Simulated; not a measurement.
**RaSi (rocksalt): from the first guess to the electronic structure**

Aim: bring RaSi (rocksalt) to zero pressure, then compute its bands, density of states and charges. This structure was made by substitution into a known type, so it needn't be the compound's stable form.

Method: DFT PBEsol, scalar-relativistic, plane waves, PAW.

2 further runs of the same task are left out: 1 that didn't finish, 1 set aside as unsound or not needed.

## Step 1: Starting point

The structure is cubic, space group Fm-3m (No. 225). Conventional cell: a = 7.056 Å, b = 7.056 Å, c = 7.056 Å, α = 90.00°, β = 90.00°, γ = 90.00°. Ra (site symmetry m-3m) has 6 Si at 3.53 Å as nearest neighbours. Si (site symmetry m-3m) is surrounded by 6 Ra at 3.53 Å.

Structure file:

```
Ra Si
1.0
     0.00000    3.52778    3.52778
     3.52778    0.00000    3.52778
     3.52778    3.52778    0.00000
Ra Si
1 1
Direct
  0.50000 0.50000 0.50000
  0.00000 0.00000 0.00000
```

## Step 2: At the starting volume (PBEsol, 6×6×6 mesh)

File input.yaml:

```yaml
crystal:
  lattice:
    - [0.0, 3.5277789397, 3.5277789397]
    - [3.5277789397, 0.0, 3.5277789397]
    - [3.5277789397, 3.5277789397, 0.0]
  atoms:
    - { symbol: Ra, position: [0.5, 0.5, 0.5] }
    - { symbol: Si, position: [0.0, 0.0, 0.0] }
basis:
  ecutwfc: 600
  ecutrho_ratio: 5
kpoints:
  mp_grid: { grid: [6, 6, 6] }
hamiltonian:
  xc: pbesol
scf:
  occupations: { method: gaussian, width: 0.05 }
output:
  forces: true
  stress: true
  eigenvalues: true
```

Started as:

```sh
$ dft run input.yaml --threads 4 --pin off --max-ram 4096MiB --backend cpu --events-out ev --progress --plain --runs-dir out
```

The log of the run, shortened:

```text
Warning: RAYON_NUM_THREADS=4 ignored (pool sized by the plan → 4); use --threads N
[...]
Pseudopotentials: kind: paw
Pseudopotential: Ra, paw, valence charge 20, recommended cutoff 540 eV (normal), Ra.paw
Pseudopotential: Si, paw, valence charge 4, recommended cutoff 420 eV (normal), Si.paw
Functional definition: PBEsol
[...]
Crystal: 2 atoms, lattice volume = 87.808 Å³
Basis set: ecut = 600 eV, 2891 PW (Γ), exchange–correlation on 90×90×90 points (8 copies of the dense FFT grid, shifted against one another)
Bands: 16, of which v1, the nominal top of the filled ones, is band 12 counted from 1 (11 counted from 0)
Symmetry: 48 space group operations
Space group: Fm-3m (ITA 225), of the structure as read, at distance tolerance 4.4e-5 Å
k-points: 16 of 216
[...]
SCF iter   1: F=—  HF=-15805.920797 eV  |F-HF|=—  |Δ(HF+E_count)|=         —  Δρ=1.02e-2  dr2=1.13e-1  ethr=3.10e-3  ⟨swp⟩=6.4  Hψ=1571  notcnv=0
[...]
SCF iter   7: F=-15805.910388 eV  HF=-15805.910388 eV  |F-HF|=3.61e-9  |Δ(HF+E_count)|=   5.18e-7  Δρ=3.17e-6  dr2=7.30e-9  ethr=4.17e-10  ⟨swp⟩=8.8  Hψ=1470  notcnv=0
[...]
SCF converged after 7 iterations
Free energy (F): -15805.910388 eV
[...]
E sigma→0 (E₀):  -15805.905338 eV
Entropy (-TS):   -0.010101 eV (-5.050 meV/atom)
Fermi energy:    6.074949 eV
[...]
--- Forces (eV/Å), atoms counted from 1 ---
  atom   1  Ra     0.00000000     0.00000000     0.00000000
  atom   2  Si    -0.00000000     0.00000000     0.00000000
[...]
--- Stress (GPa, compression-positive) ---
       -1.908452       0.000000      -0.000000
        0.000000      -1.908452       0.000000
        0.000000      -0.000000      -1.908452
  P = ⅓ Tr σ = -1.9085 GPa (-19.085 kbar)
--- Band table (eV; the first three rows and the last of 16) ---
  k-point 0: bands = ["-57.2336", "-57.2336", "-57.2336", "-57.2244", "-57.2244", "-23.2675", "-4.9033", "-4.9033", "-4.9033", "-0.6151", "7.0497", "7.0497", "7.0497", "8.7228", "8.7228", "8.7228"]
[...]
```

It took 2.1 s on 4 threads of an Arm CPU, shared host; peak memory 0.56 GiB.

In short: volume 43.904 Å³/atom, pressure -1.91 GPa, a metal on this mesh.

## Step 3: Stepping to 43.345 Å³/atom (PBEsol, 6×6×6 mesh)

input.yaml: that of step 2 with these lines changed.

```diff
@@ -2,5 +2,5 @@
   lattice:
-    - [0.0, 3.5277789397, 3.5277789397]
-    - [3.5277789397, 0.0, 3.5277789397]
-    - [3.5277789397, 3.5277789397, 0.0]
+    - [0.0, 3.5127537115, 3.5127537115]
+    - [3.5127537115, 0.0, 3.5127537115]
+    - [3.5127537115, 3.5127537115, 0.0]
   atoms:
```

Started as:

```sh
$ dft run input.yaml --threads 4 --pin off --max-ram 4096MiB --backend cpu --events-out ev --progress --plain --runs-dir out
```

The log of the run, shortened:

```text
Warning: RAYON_NUM_THREADS=4 ignored (pool sized by the plan → 4); use --threads N
[...]
Pseudopotentials: kind: paw
Pseudopotential: Ra, paw, valence charge 20, recommended cutoff 540 eV (normal), Ra.paw
Pseudopotential: Si, paw, valence charge 4, recommended cutoff 420 eV (normal), Si.paw
Functional definition: PBEsol
[...]
Crystal: 2 atoms, lattice volume = 86.691 Å³
Basis set: ecut = 600 eV, 2891 PW (Γ), exchange–correlation on 90×90×90 points (8 copies of the dense FFT grid, shifted against one another)
Bands: 16, of which v1, the nominal top of the filled ones, is band 12 counted from 1 (11 counted from 0)
Symmetry: 48 space group operations
Space group: Fm-3m (ITA 225), of the structure as read, at distance tolerance 4.4e-5 Å
k-points: 16 of 216
[...]
SCF iter   1: F=—  HF=-15805.933709 eV  |F-HF|=—  |Δ(HF+E_count)|=         —  Δρ=1.03e-2  dr2=1.13e-1  ethr=3.10e-3  ⟨swp⟩=6.7  Hψ=1604  notcnv=0
[...]
SCF iter   7: F=-15805.922969 eV  HF=-15805.922969 eV  |F-HF|=3.19e-9  |Δ(HF+E_count)|=   4.85e-7  Δρ=3.29e-6  dr2=7.15e-9  ethr=4.17e-10  ⟨swp⟩=8.7  Hψ=1449  notcnv=0
[...]
SCF converged after 7 iterations
Free energy (F): -15805.922969 eV
[...]
E sigma→0 (E₀):  -15805.917838 eV
Entropy (-TS):   -0.010261 eV (-5.131 meV/atom)
Fermi energy:    6.191632 eV
[...]
--- Forces (eV/Å), atoms counted from 1 ---
  atom   1  Ra     0.00000000    -0.00000000     0.00000000
  atom   2  Si    -0.00000000     0.00000000    -0.00000000
[...]
--- Stress (GPa, compression-positive) ---
       -1.699229       0.000000      -0.000000
        0.000000      -1.699229      -0.000000
       -0.000000      -0.000000      -1.699229
  P = ⅓ Tr σ = -1.6992 GPa (-16.992 kbar)
--- Band table (eV; the first three rows and the last of 16) ---
  k-point 0: bands = ["-57.0838", "-57.0838", "-57.0838", "-57.0743", "-57.0743", "-23.1211", "-4.7585", "-4.7585", "-4.7585", "-0.5188", "7.1773", "7.1773", "7.1773", "8.8381", "8.8381", "8.8381"]
[...]
```

Wall time 2.3 s (4 threads of an Arm CPU, shared host); peak memory 0.55 GiB.

In short: volume 43.345 Å³/atom, pressure -1.70 GPa, metallic.

## Step 4: Next volume: 41.178 Å³/atom (PBEsol, 6×6×6 mesh)

input.yaml: that of step 3 with these lines changed.

```diff
@@ -2,5 +2,5 @@
   lattice:
-    - [0.0, 3.5127537115, 3.5127537115]
-    - [3.5127537115, 0.0, 3.5127537115]
-    - [3.5127537115, 3.5127537115, 0.0]
+    - [0.0, 3.4532040089, 3.4532040089]
+    - [3.4532040089, 0.0, 3.4532040089]
+    - [3.4532040089, 3.4532040089, 0.0]
   atoms:
```

Started as:

```sh
$ dft run input.yaml --threads 4 --pin off --max-ram 4096MiB --backend cpu --events-out ev --progress --plain --runs-dir out
```

The log of the run, shortened:

```text
Warning: RAYON_NUM_THREADS=4 ignored (pool sized by the plan → 4); use --threads N
[...]
Pseudopotentials: kind: paw
Pseudopotential: Ra, paw, valence charge 20, recommended cutoff 540 eV (normal), Ra.paw
Pseudopotential: Si, paw, valence charge 4, recommended cutoff 420 eV (normal), Si.paw
Functional definition: PBEsol
[...]
Crystal: 2 atoms, lattice volume = 82.356 Å³
Basis set: ecut = 600 eV, 2733 PW (Γ), exchange–correlation on 90×90×90 points (8 copies of the dense FFT grid, shifted against one another)
Bands: 16, of which v1, the nominal top of the filled ones, is band 12 counted from 1 (11 counted from 0)
Symmetry: 48 space group operations
Space group: Fm-3m (ITA 225), of the structure as read, at distance tolerance 4.4e-5 Å
k-points: 16 of 216
[...]
SCF iter   1: F=—  HF=-15805.969504 eV  |F-HF|=—  |Δ(HF+E_count)|=         —  Δρ=1.07e-2  dr2=1.17e-1  ethr=3.10e-3  ⟨swp⟩=6.6  Hψ=1600  notcnv=0
[...]
SCF iter   7: F=-15805.958316 eV  HF=-15805.958316 eV  |F-HF|=1.65e-9  |Δ(HF+E_count)|=   3.58e-7  Δρ=2.79e-6  dr2=4.00e-9  ethr=4.17e-10  ⟨swp⟩=8.0  Hψ=1410  notcnv=0
[...]
SCF converged after 7 iterations
Free energy (F): -15805.958316 eV
[...]
E sigma→0 (E₀):  -15805.953082 eV
Entropy (-TS):   -0.010468 eV (-5.234 meV/atom)
Fermi energy:    6.690420 eV
[...]
--- Forces (eV/Å), atoms counted from 1 ---
  atom   1  Ra     0.00000000    -0.00000000     0.00000000
  atom   2  Si    -0.00000000     0.00000000     0.00000000
[...]
--- Stress (GPa, compression-positive) ---
       -0.930827       0.000000      -0.000000
        0.000000      -0.930827      -0.000000
       -0.000000      -0.000000      -0.930827
  P = ⅓ Tr σ = -0.9308 GPa (-9.308 kbar)
--- Band table (eV; the first three rows and the last of 16) ---
  k-point 0: bands = ["-56.4836", "-56.4836", "-56.4836", "-56.4729", "-56.4729", "-22.5299", "-4.1704", "-4.1704", "-4.1704", "-0.1121", "7.7111", "7.7111", "7.7111", "9.3123", "9.3123", "9.3123"]
[...]
```

Wall time 2 s (4 threads of an Arm CPU, shared host); peak memory 0.54 GiB.

In short: volume 41.178 Å³/atom, pressure -0.93 GPa, metallic.

## Step 5: Stepping to 39.188 Å³/atom (PBEsol, 6×6×6 mesh)

input.yaml: that of step 4 with these lines changed.

```diff
@@ -2,5 +2,5 @@
   lattice:
-    - [0.0, 3.4532040089, 3.4532040089]
-    - [3.4532040089, 0.0, 3.4532040089]
-    - [3.4532040089, 3.4532040089, 0.0]
+    - [0.0, 3.3966576931, 3.3966576931]
+    - [3.3966576931, 0.0, 3.3966576931]
+    - [3.3966576931, 3.3966576931, 0.0]
   atoms:
```

Started as:

```sh
$ dft run input.yaml --threads 4 --pin off --max-ram 4096MiB --backend cpu --events-out ev --progress --plain --runs-dir out
```

The log of the run, shortened:

```text
Warning: RAYON_NUM_THREADS=4 ignored (pool sized by the plan → 4); use --threads N
[...]
Pseudopotentials: kind: paw
Pseudopotential: Ra, paw, valence charge 20, recommended cutoff 540 eV (normal), Ra.paw
Pseudopotential: Si, paw, valence charge 4, recommended cutoff 420 eV (normal), Si.paw
Functional definition: PBEsol
[...]
Crystal: 2 atoms, lattice volume = 78.376 Å³
Basis set: ecut = 600 eV, 2685 PW (Γ), exchange–correlation on 90×90×90 points (8 copies of the dense FFT grid, shifted against one another)
Bands: 16, of which v1, the nominal top of the filled ones, is band 12 counted from 1 (11 counted from 0)
Symmetry: 48 space group operations
Space group: Fm-3m (ITA 225), of the structure as read, at distance tolerance 4.3e-5 Å
k-points: 16 of 216
[...]
SCF iter   1: F=—  HF=-15805.982818 eV  |F-HF|=—  |Δ(HF+E_count)|=         —  Δρ=1.13e-2  dr2=1.22e-1  ethr=3.10e-3  ⟨swp⟩=6.4  Hψ=1587  notcnv=0
[...]
SCF iter   7: F=-15805.971169 eV  HF=-15805.971169 eV  |F-HF|=1.52e-9  |Δ(HF+E_count)|=   1.91e-7  Δρ=4.26e-6  dr2=6.68e-9  ethr=4.17e-10  ⟨swp⟩=7.9  Hψ=1446  notcnv=0
[...]
SCF converged after 7 iterations
Free energy (F): -15805.971169 eV
[...]
E sigma→0 (E₀):  -15805.968560 eV
Entropy (-TS):   -0.005218 eV (-2.609 meV/atom)
Fermi energy:    7.217596 eV
[...]
--- Forces (eV/Å), atoms counted from 1 ---
  atom   1  Ra     0.00000000    -0.00000000    -0.00000000
  atom   2  Si    -0.00000000    -0.00000000    -0.00000000
[...]
--- Stress (GPa, compression-positive) ---
       -0.016781      -0.000000       0.000000
       -0.000000      -0.016781      -0.000000
        0.000000      -0.000000      -0.016781
  P = ⅓ Tr σ = -0.0168 GPa (-0.168 kbar)
--- Band table (eV; the first three rows and the last of 16) ---
  k-point 0: bands = ["-55.8867", "-55.8867", "-55.8867", "-55.8749", "-55.8749", "-21.9440", "-3.5852", "-3.5852", "-3.5852", "0.3002", "8.2506", "8.2506", "8.2506", "9.7880", "9.7880", "9.7880"]
[...]
```

Wall time 1.9 s (4 threads of an Arm CPU, shared host); peak memory 0.54 GiB.

In short: volume 39.188 Å³/atom, pressure -0.02 GPa, no gap.

## Step 6: The same volume on a finer mesh

input.yaml: that of step 5 with these lines changed.

```diff
@@ -12,3 +12,3 @@
 kpoints:
-  mp_grid: { grid: [6, 6, 6] }
+  mp_grid: { grid: [8, 8, 8] }
 hamiltonian:
```

Started as:

```sh
$ dft run input.yaml --threads 4 --pin off --max-ram 4096MiB --backend cpu --events-out ev --progress --plain --runs-dir out
```

The log of the run, shortened:

```text
Warning: RAYON_NUM_THREADS=4 ignored (pool sized by the plan → 4); use --threads N
[...]
Pseudopotentials: kind: paw
Pseudopotential: Ra, paw, valence charge 20, recommended cutoff 540 eV (normal), Ra.paw
Pseudopotential: Si, paw, valence charge 4, recommended cutoff 420 eV (normal), Si.paw
Functional definition: PBEsol
[...]
Crystal: 2 atoms, lattice volume = 78.376 Å³
Basis set: ecut = 600 eV, 2685 PW (Γ), exchange–correlation on 90×90×90 points (8 copies of the dense FFT grid, shifted against one another)
Bands: 16, of which v1, the nominal top of the filled ones, is band 12 counted from 1 (11 counted from 0)
Symmetry: 48 space group operations
Space group: Fm-3m (ITA 225), of the structure as read, at distance tolerance 4.3e-5 Å
k-points: 29 of 512
[...]
SCF iter   1: F=—  HF=-15805.979042 eV  |F-HF|=—  |Δ(HF+E_count)|=         —  Δρ=1.09e-2  dr2=1.11e-1  ethr=3.10e-3  ⟨swp⟩=6.4  Hψ=2870  notcnv=0
[...]
SCF iter   7: F=-15805.965563 eV  HF=-15805.965563 eV  |F-HF|=6.66e-10  |Δ(HF+E_count)|=   2.49e-7  Δρ=2.61e-6  dr2=2.76e-9  ethr=4.17e-10  ⟨swp⟩=7.6  Hψ=2547  notcnv=0
[...]
SCF converged after 7 iterations
Free energy (F): -15805.965563 eV
[...]
E sigma→0 (E₀):  -15805.959748 eV
Entropy (-TS):   -0.011629 eV (-5.815 meV/atom)
Fermi energy:    7.245068 eV
[...]
--- Forces (eV/Å), atoms counted from 1 ---
  atom   1  Ra     0.00000000     0.00000000     0.00000000
  atom   2  Si    -0.00000000     0.00000000    -0.00000000
[...]
--- Stress (GPa, compression-positive) ---
        0.543929      -0.000000       0.000000
       -0.000000       0.543929       0.000000
       -0.000000       0.000000       0.543929
  P = ⅓ Tr σ = 0.5439 GPa (5.439 kbar)
--- Band table (eV; the first three rows and the last of 29) ---
  k-point 0: bands = ["-55.8482", "-55.8482", "-55.8482", "-55.8380", "-55.8380", "-21.9226", "-3.5711", "-3.5711", "-3.5711", "0.2735", "8.2261", "8.2261", "8.2261", "9.7861", "9.7861", "9.7861"]
[...]
```

Wall time 2.7 s (4 threads of an Arm CPU, shared host); peak memory 0.57 GiB.

Result: volume 39.188 Å³/atom, pressure 0.54 GPa, metallic.

## Step 7: Volume 39.345 Å³/atom

input.yaml: that of step 6 with these lines changed.

```diff
@@ -2,5 +2,5 @@
   lattice:
-    - [0.0, 3.3966576931, 3.3966576931]
-    - [3.3966576931, 0.0, 3.3966576931]
-    - [3.3966576931, 3.3966576931, 0.0]
+    - [0.0, 3.4011805449, 3.4011805449]
+    - [3.4011805449, 0.0, 3.4011805449]
+    - [3.4011805449, 3.4011805449, 0.0]
   atoms:
```

Started as:

```sh
$ dft run input.yaml --threads 4 --pin off --max-ram 4096MiB --backend cpu --events-out ev --progress --plain --runs-dir out
```

The log of the run, shortened:

```text
Warning: RAYON_NUM_THREADS=4 ignored (pool sized by the plan → 4); use --threads N
[...]
Pseudopotentials: kind: paw
Pseudopotential: Ra, paw, valence charge 20, recommended cutoff 540 eV (normal), Ra.paw
Pseudopotential: Si, paw, valence charge 4, recommended cutoff 420 eV (normal), Si.paw
Functional definition: PBEsol
[...]
Crystal: 2 atoms, lattice volume = 78.690 Å³
Basis set: ecut = 600 eV, 2685 PW (Γ), exchange–correlation on 90×90×90 points (8 copies of the dense FFT grid, shifted against one another)
Bands: 16, of which v1, the nominal top of the filled ones, is band 12 counted from 1 (11 counted from 0)
Symmetry: 48 space group operations
Space group: Fm-3m (ITA 225), of the structure as read, at distance tolerance 4.3e-5 Å
k-points: 29 of 512
[...]
SCF iter   1: F=—  HF=-15805.980090 eV  |F-HF|=—  |Δ(HF+E_count)|=         —  Δρ=1.08e-2  dr2=1.11e-1  ethr=3.10e-3  ⟨swp⟩=6.3  Hψ=2875  notcnv=0
[...]
SCF iter   7: F=-15805.966547 eV  HF=-15805.966547 eV  |F-HF|=8.37e-10  |Δ(HF+E_count)|=   2.61e-7  Δρ=2.57e-6  dr2=2.82e-9  ethr=4.17e-10  ⟨swp⟩=7.7  Hψ=2562  notcnv=0
[...]
SCF converged after 7 iterations
Free energy (F): -15805.966547 eV
[...]
E sigma→0 (E₀):  -15805.960785 eV
Entropy (-TS):   -0.011523 eV (-5.761 meV/atom)
Fermi energy:    7.202027 eV
[...]
--- Forces (eV/Å), atoms counted from 1 ---
  atom   1  Ra     0.00000000    -0.00000000     0.00000000
  atom   2  Si    -0.00000000     0.00000000    -0.00000000
[...]
--- Stress (GPa, compression-positive) ---
        0.462167      -0.000000      -0.000000
       -0.000000       0.462167      -0.000000
        0.000000      -0.000000       0.462167
  P = ⅓ Tr σ = 0.4622 GPa (4.622 kbar)
--- Band table (eV; the first three rows and the last of 29) ---
  k-point 0: bands = ["-55.8968", "-55.8968", "-55.8968", "-55.8866", "-55.8866", "-21.9703", "-3.6189", "-3.6189", "-3.6189", "0.2391", "8.1813", "8.1813", "8.1813", "9.7471", "9.7471", "9.7471"]
[...]
```

Run time: 2.7 s. Hardware: 4 threads of an Arm CPU, shared host; peak memory 0.58 GiB.

Result: volume 39.345 Å³/atom, pressure 0.46 GPa, a metal on this mesh.

## Step 8: Volume 40.302 Å³/atom

input.yaml: that of step 7 with these lines changed.

```diff
@@ -2,5 +2,5 @@
   lattice:
-    - [0.0, 3.4011805449, 3.4011805449]
-    - [3.4011805449, 0.0, 3.4011805449]
-    - [3.4011805449, 3.4011805449, 0.0]
+    - [0.0, 3.4285241187, 3.4285241187]
+    - [3.4285241187, 0.0, 3.4285241187]
+    - [3.4285241187, 3.4285241187, 0.0]
   atoms:
```

Started as:

```sh
$ dft run input.yaml --threads 4 --pin off --max-ram 4096MiB --backend cpu --events-out ev --progress --plain --runs-dir out
```

The log of the run, shortened:

```text
Warning: RAYON_NUM_THREADS=4 ignored (pool sized by the plan → 4); use --threads N
[...]
Pseudopotentials: kind: paw
Pseudopotential: Ra, paw, valence charge 20, recommended cutoff 540 eV (normal), Ra.paw
Pseudopotential: Si, paw, valence charge 4, recommended cutoff 420 eV (normal), Si.paw
Functional definition: PBEsol
[...]
Crystal: 2 atoms, lattice volume = 80.603 Å³
Basis set: ecut = 600 eV, 2733 PW (Γ), exchange–correlation on 90×90×90 points (8 copies of the dense FFT grid, shifted against one another)
Bands: 16, of which v1, the nominal top of the filled ones, is band 12 counted from 1 (11 counted from 0)
Symmetry: 48 space group operations
Space group: Fm-3m (ITA 225), of the structure as read, at distance tolerance 4.3e-5 Å
k-points: 29 of 512
[...]
SCF iter   1: F=—  HF=-15805.982740 eV  |F-HF|=—  |Δ(HF+E_count)|=         —  Δρ=1.06e-2  dr2=1.10e-1  ethr=3.10e-3  ⟨swp⟩=6.4  Hψ=2886  notcnv=0
[...]
SCF iter   7: F=-15805.969124 eV  HF=-15805.969124 eV  |F-HF|=3.43e-9  |Δ(HF+E_count)|=   2.88e-7  Δρ=4.17e-6  dr2=8.25e-9  ethr=4.17e-10  ⟨swp⟩=8.1  Hψ=2574  notcnv=0
[...]
SCF converged after 7 iterations
Free energy (F): -15805.969124 eV
[...]
E sigma→0 (E₀):  -15805.963960 eV
Entropy (-TS):   -0.010328 eV (-5.164 meV/atom)
Fermi energy:    6.948340 eV
[...]
--- Forces (eV/Å), atoms counted from 1 ---
  atom   1  Ra     0.00000000    -0.00000000     0.00000000
  atom   2  Si    -0.00000000     0.00000000     0.00000000
[...]
--- Stress (GPa, compression-positive) ---
       -0.030548      -0.000000       0.000000
        0.000000      -0.030548       0.000000
        0.000000      -0.000000      -0.030548
  P = ⅓ Tr σ = -0.0305 GPa (-0.305 kbar)
--- Band table (eV; the first three rows and the last of 29) ---
  k-point 0: bands = ["-56.1883", "-56.1883", "-56.1883", "-56.1786", "-56.1786", "-22.2563", "-3.9045", "-3.9045", "-3.9045", "0.0359", "7.9163", "7.9163", "7.9163", "9.5147", "9.5147", "9.5147"]
[...]
```

Run time: 2.9 s. Hardware: 4 threads of an Arm CPU, shared host; peak memory 0.58 GiB.

This gives: volume 40.302 Å³/atom, pressure -0.03 GPa, no gap.

## Step 9: Stepping to 40.238 Å³/atom

input.yaml: that of step 8 with these lines changed.

```diff
@@ -2,5 +2,5 @@
   lattice:
-    - [0.0, 3.4285241187, 3.4285241187]
-    - [3.4285241187, 0.0, 3.4285241187]
-    - [3.4285241187, 3.4285241187, 0.0]
+    - [0.0, 3.4267334441, 3.4267334441]
+    - [3.4267334441, 0.0, 3.4267334441]
+    - [3.4267334441, 3.4267334441, 0.0]
   atoms:
```

Started as:

```sh
$ dft run input.yaml --threads 4 --pin off --max-ram 4096MiB --backend cpu --events-out ev --progress --plain --runs-dir out
```

The log of the run, shortened:

```text
Warning: RAYON_NUM_THREADS=4 ignored (pool sized by the plan → 4); use --threads N
[...]
Pseudopotentials: kind: paw
Pseudopotential: Ra, paw, valence charge 20, recommended cutoff 540 eV (normal), Ra.paw
Pseudopotential: Si, paw, valence charge 4, recommended cutoff 420 eV (normal), Si.paw
Functional definition: PBEsol
[...]
Crystal: 2 atoms, lattice volume = 80.477 Å³
Basis set: ecut = 600 eV, 2733 PW (Γ), exchange–correlation on 90×90×90 points (8 copies of the dense FFT grid, shifted against one another)
Bands: 16, of which v1, the nominal top of the filled ones, is band 12 counted from 1 (11 counted from 0)
Symmetry: 48 space group operations
Space group: Fm-3m (ITA 225), of the structure as read, at distance tolerance 4.3e-5 Å
k-points: 29 of 512
[...]
SCF iter   1: F=—  HF=-15805.982753 eV  |F-HF|=—  |Δ(HF+E_count)|=         —  Δρ=1.06e-2  dr2=1.10e-1  ethr=3.10e-3  ⟨swp⟩=6.4  Hψ=2873  notcnv=0
[...]
SCF iter   7: F=-15805.969135 eV  HF=-15805.969135 eV  |F-HF|=3.00e-9  |Δ(HF+E_count)|=   2.77e-7  Δρ=3.96e-6  dr2=7.79e-9  ethr=4.17e-10  ⟨swp⟩=8.1  Hψ=2589  notcnv=0
[...]
SCF converged after 7 iterations
Free energy (F): -15805.969135 eV
[...]
E sigma→0 (E₀):  -15805.963921 eV
Entropy (-TS):   -0.010428 eV (-5.214 meV/atom)
Fermi energy:    6.964586 eV
[...]
--- Forces (eV/Å), atoms counted from 1 ---
  atom   1  Ra     0.00000000    -0.00000000    -0.00000000
  atom   2  Si    -0.00000000    -0.00000000    -0.00000000
[...]
--- Stress (GPa, compression-positive) ---
        0.002149       0.000000      -0.000000
        0.000000       0.002149       0.000000
        0.000000       0.000000       0.002149
  P = ⅓ Tr σ = 0.0021 GPa (0.021 kbar)
--- Band table (eV; the first three rows and the last of 29) ---
  k-point 0: bands = ["-56.1693", "-56.1693", "-56.1693", "-56.1595", "-56.1595", "-22.2377", "-3.8860", "-3.8860", "-3.8860", "0.0489", "7.9334", "7.9334", "7.9334", "9.5297", "9.5297", "9.5297"]
[...]
```

It took 2.7 s on 4 threads of an Arm CPU, shared host; peak memory 0.58 GiB.

Result: volume 40.238 Å³/atom, pressure 0.00 GPa, metallic.

(Continued in part 2 of 2.)
